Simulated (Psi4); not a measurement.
**C2H3In (SMILES C#[C][InH2]): PBE/def2-TZVP (core potential, sweep point 5)**

Aim: the vertical ionisation energy of C2H3In at PBE/def2-TZVP (core potential, sweep point 5), from 2 runs. 

The results are computed with Psi4 1.11.

4 further runs of the same task are left out: 4 set aside as unsound or not needed. Runs told in other sessions of the task aren't counted.

## 1. The molecule

C2H3In: 6 atoms, total charge 0, spin state singlet. SMILES: `C#[C][InH2]`. The coordinates come from a PBE0-D4/def2-TZVP relaxation.

Bond lengths: C1–C2 1.210 Å, C2–In3 2.097 Å, C1–H4 1.067 Å, In3–H5 1.713 Å, In3–H6 1.713 Å. Angles: C1–C2–In3 180.0°, C2–C1–H4 180.0°, C2–In3–H5 117.0°, C2–In3–H6 117.0°, H5–In3–H6 126.0°.

## 2. A single-point energy at PBE/def2-TZVP (core potential, sweep point 5)

calc.py reads:

```python
import psi4

psi4.set_memory(1600000000)
psi4.set_num_threads(1)
psi4.set_output_file('output.dat', False)

molecule = psi4.geometry("""
0 1
C     -0.186600    -1.928000     0.015100
C     -0.070400    -0.723400     0.005900
In     0.131900     1.363900    -0.010600
H     -0.289000    -2.989600     0.023300
H      0.673500     2.081500    -1.468800
H     -0.259400     2.195500     1.435000
symmetry c1
""")

options = {'basis': 'def2-TZVP', 'puream': True, 'scf_type': 'pk', 'dft_radial_points': 75, 'dft_spherical_points': 302}
psi4.set_options(options)

e = psi4.energy("PBE", molecule=molecule)
print(f'PBE energy: {e:.10f} Eh')
```

Run with:

```console
$ python calc.py
```

output.dat:

```text
[...]
    !!!  WARNING: ECP capability is in beta. Please check occupations closely.  !!!
[...]
  Running in c1 symmetry.
[...]
  Nuclear repulsion =   91.358346393140707
[...]
  Multiplicity = 1
[...]
  Nalpha       = 18
  Nbeta        = 18
[...]
    Number of basis functions: 130
[...]
   @RKS iter   1:  -267.42841787914381   -7.11519e-01   7.85278e-03 DIIS/ADIIS
[...]
   @RKS iter  10:  -267.97050771669620   -1.26651e-08   2.47648e-07 DIIS
[...]
    Orbital Energies [Eh]
    ---------------------
    Doubly Occupied:
       1A     -9.878929     2A     -9.874379     3A     -4.489485
       4A     -2.938451     5A     -2.925255     6A     -2.924894
       7A     -0.705995     8A     -0.698139     9A     -0.696658
      10A     -0.695767    11A     -0.693003    12A     -0.660347
      13A     -0.482534    14A     -0.407510    15A     -0.293754
      16A     -0.277027    17A     -0.254661    18A     -0.242210
[...]
  @RKS Final Energy:  -267.97050771669620
   => Energetics <=
    Nuclear Repulsion Energy =             91.3583463931407067
    One-Electron Energy =                -620.3093462067897690
    Two-Electron Energy =                 289.4422837633545669
    DFT Exchange-Correlation Energy =     -28.4617916664016910
    Empirical Dispersion Energy =           0.0000000000000000
    VV10 Nonlocal Energy =                  0.0000000000000000
    Total Energy =                       -267.9705077166962042
[...]
 Multipole Moments:
 ------------------------------------------------------------------------------------
     Multipole            Electronic (a.u.)      Nuclear  (a.u.)        Total (a.u.)
 ------------------------------------------------------------------------------------
 L = 1.  Multiply by 2.5417464519 to convert [e a0] to [Debye]
 Dipole X            :          3.2990475           -3.2900290            0.0090185
 Dipole Y            :         34.0866866          -33.9949526            0.0917340
 Dipole Z            :         -0.2663194            0.2657071           -0.0006122
 Magnitude           :                                                    0.0921783
[...]
```

Standard output:

```text
PBE energy: -267.9705077167 Eh
```

Run time: 6.9 s. Hardware: 1 thread of AMD EPYC 9R45 (Zen 5), shared host; peak memory 0.86 GiB.

## 3. The doublet cation at the same level

run.py reads:

```python
import psi4

psi4.set_memory('1600 MB')
psi4.set_num_threads(1)
psi4.core.set_output_file('psi4.out', False)

geom = psi4.geometry("""
1 2
C     -0.186600    -1.928000     0.015100
C     -0.070400    -0.723400     0.005900
In     0.131900     1.363900    -0.010600
H     -0.289000    -2.989600     0.023300
H      0.673500     2.081500    -1.468800
H     -0.259400     2.195500     1.435000
symmetry c1
""")

psi4.set_options(dict(reference='uks', puream=True, scf_type='pk', dft_radial_points=75, dft_spherical_points=302, maxiter=100))

E = psi4.energy("pbe/def2-TZVP")
print(f'total energy {E:.8f} hartree = {E * 27.211386:.5f} eV')
```

Run with:

```console
$ python run.py
```

psi4.out:

```text
[...]
    !!!  WARNING: ECP capability is in beta. Please check occupations closely.  !!!
[...]
  Running in c1 symmetry.
[...]
  Nuclear repulsion =   91.358346393140707
[...]
  Multiplicity = 2
[...]
  Nalpha       = 18
  Nbeta        = 17
[...]
    Number of basis functions: 130
[...]
   @UKS iter   1:  -267.09633426982265   -3.79435e-01   7.55770e-03 DIIS/ADIIS
[...]
   @UKS iter  13:  -267.61950017692004   -2.39041e-08   5.75400e-07 DIIS
[...]
   @S^2 Observed:                7.555243319E-01
[...]
    Orbital Energies [Eh]
    ---------------------
    Alpha Occupied:
       1A    -10.138557     2A    -10.126167     3A     -4.718231
       4A     -3.164615     5A     -3.156068     6A     -3.153934
       7A     -0.936154     8A     -0.930551     9A     -0.924225
      10A     -0.923567    11A     -0.922055    12A     -0.912376
      13A     -0.707876    14A     -0.635818    15A     -0.525736
      16A     -0.518943    17A     -0.492321    18A     -0.489719
    Alpha Virtual:
      19A     -0.298932    20A     -0.242976    21A     -0.236141
      22A     -0.197677    23A     -0.163579    24A     -0.105106
      25A     -0.103278    26A     -0.101206    27A     -0.081367
[...]
  @UKS Final Energy:  -267.61950017692004
   => Energetics <=
    Nuclear Repulsion Energy =             91.3583463931407067
    One-Electron Energy =                -611.9162320862329807
    Two-Electron Energy =                 281.1181428146163057
    DFT Exchange-Correlation Energy =     -28.1797572984440059
    Empirical Dispersion Energy =           0.0000000000000000
    VV10 Nonlocal Energy =                  0.0000000000000000
    Total Energy =                       -267.6195001769200417
  UHF NO Occupations:
  HONO-2 :   16  A 1.9989881
  HONO-1 :   17  A 1.9986144
[...]
 Multipole Moments:
 ------------------------------------------------------------------------------------
     Multipole            Electronic (a.u.)      Nuclear  (a.u.)        Total (a.u.)
 ------------------------------------------------------------------------------------
 L = 1.  Multiply by 2.5417464519 to convert [e a0] to [Debye]
 Dipole X            :          3.1860114           -3.2900290           -0.1040176
 Dipole Y            :         32.9171086          -33.9949526           -1.0778439
 Dipole Z            :         -0.2574430            0.2657071            0.0082641
 Magnitude           :                                                    1.0828830
[...]
```

The script printed:

```text
total energy -267.61950018 hartree = -7282.29752 eV
```

It took 11 s on 1 thread of AMD EPYC 9R45 (Zen 5), shared host; peak memory 0.86 GiB.

## 4. Outcome

Level: PBE/def2-TZVP (core potential, sweep point 5).

| quantity | value |
| --- | --- |
| singlet C2H3In: total energy | -267.97051 Eh |
| singlet C2H3In: dipole moment | 0.23 D |
| singlet C2H3In: HOMO energy | -6.59 eV |
| singlet C2H3In: LUMO energy | -2.74 eV |
| singlet C2H3In: HOMO–LUMO gap | 3.85 eV |
| doublet cation: total energy | -267.61950 Eh |
| doublet cation: HOMO energy (highest over α and β) | -13.17 eV |
| doublet cation: LUMO energy (lowest over α and β) | -12.47 eV |
| doublet cation: ⟨S²⟩ | 0.756 |
| vertical ionisation energy (to the doublet cation) | 9.551 eV |

What this shows: Removing an electron at fixed nuclei costs 9.55 eV (922 kJ/mol). The negative HOMO energy of the first species, 6.59 eV, lies 2.96 eV below that difference.
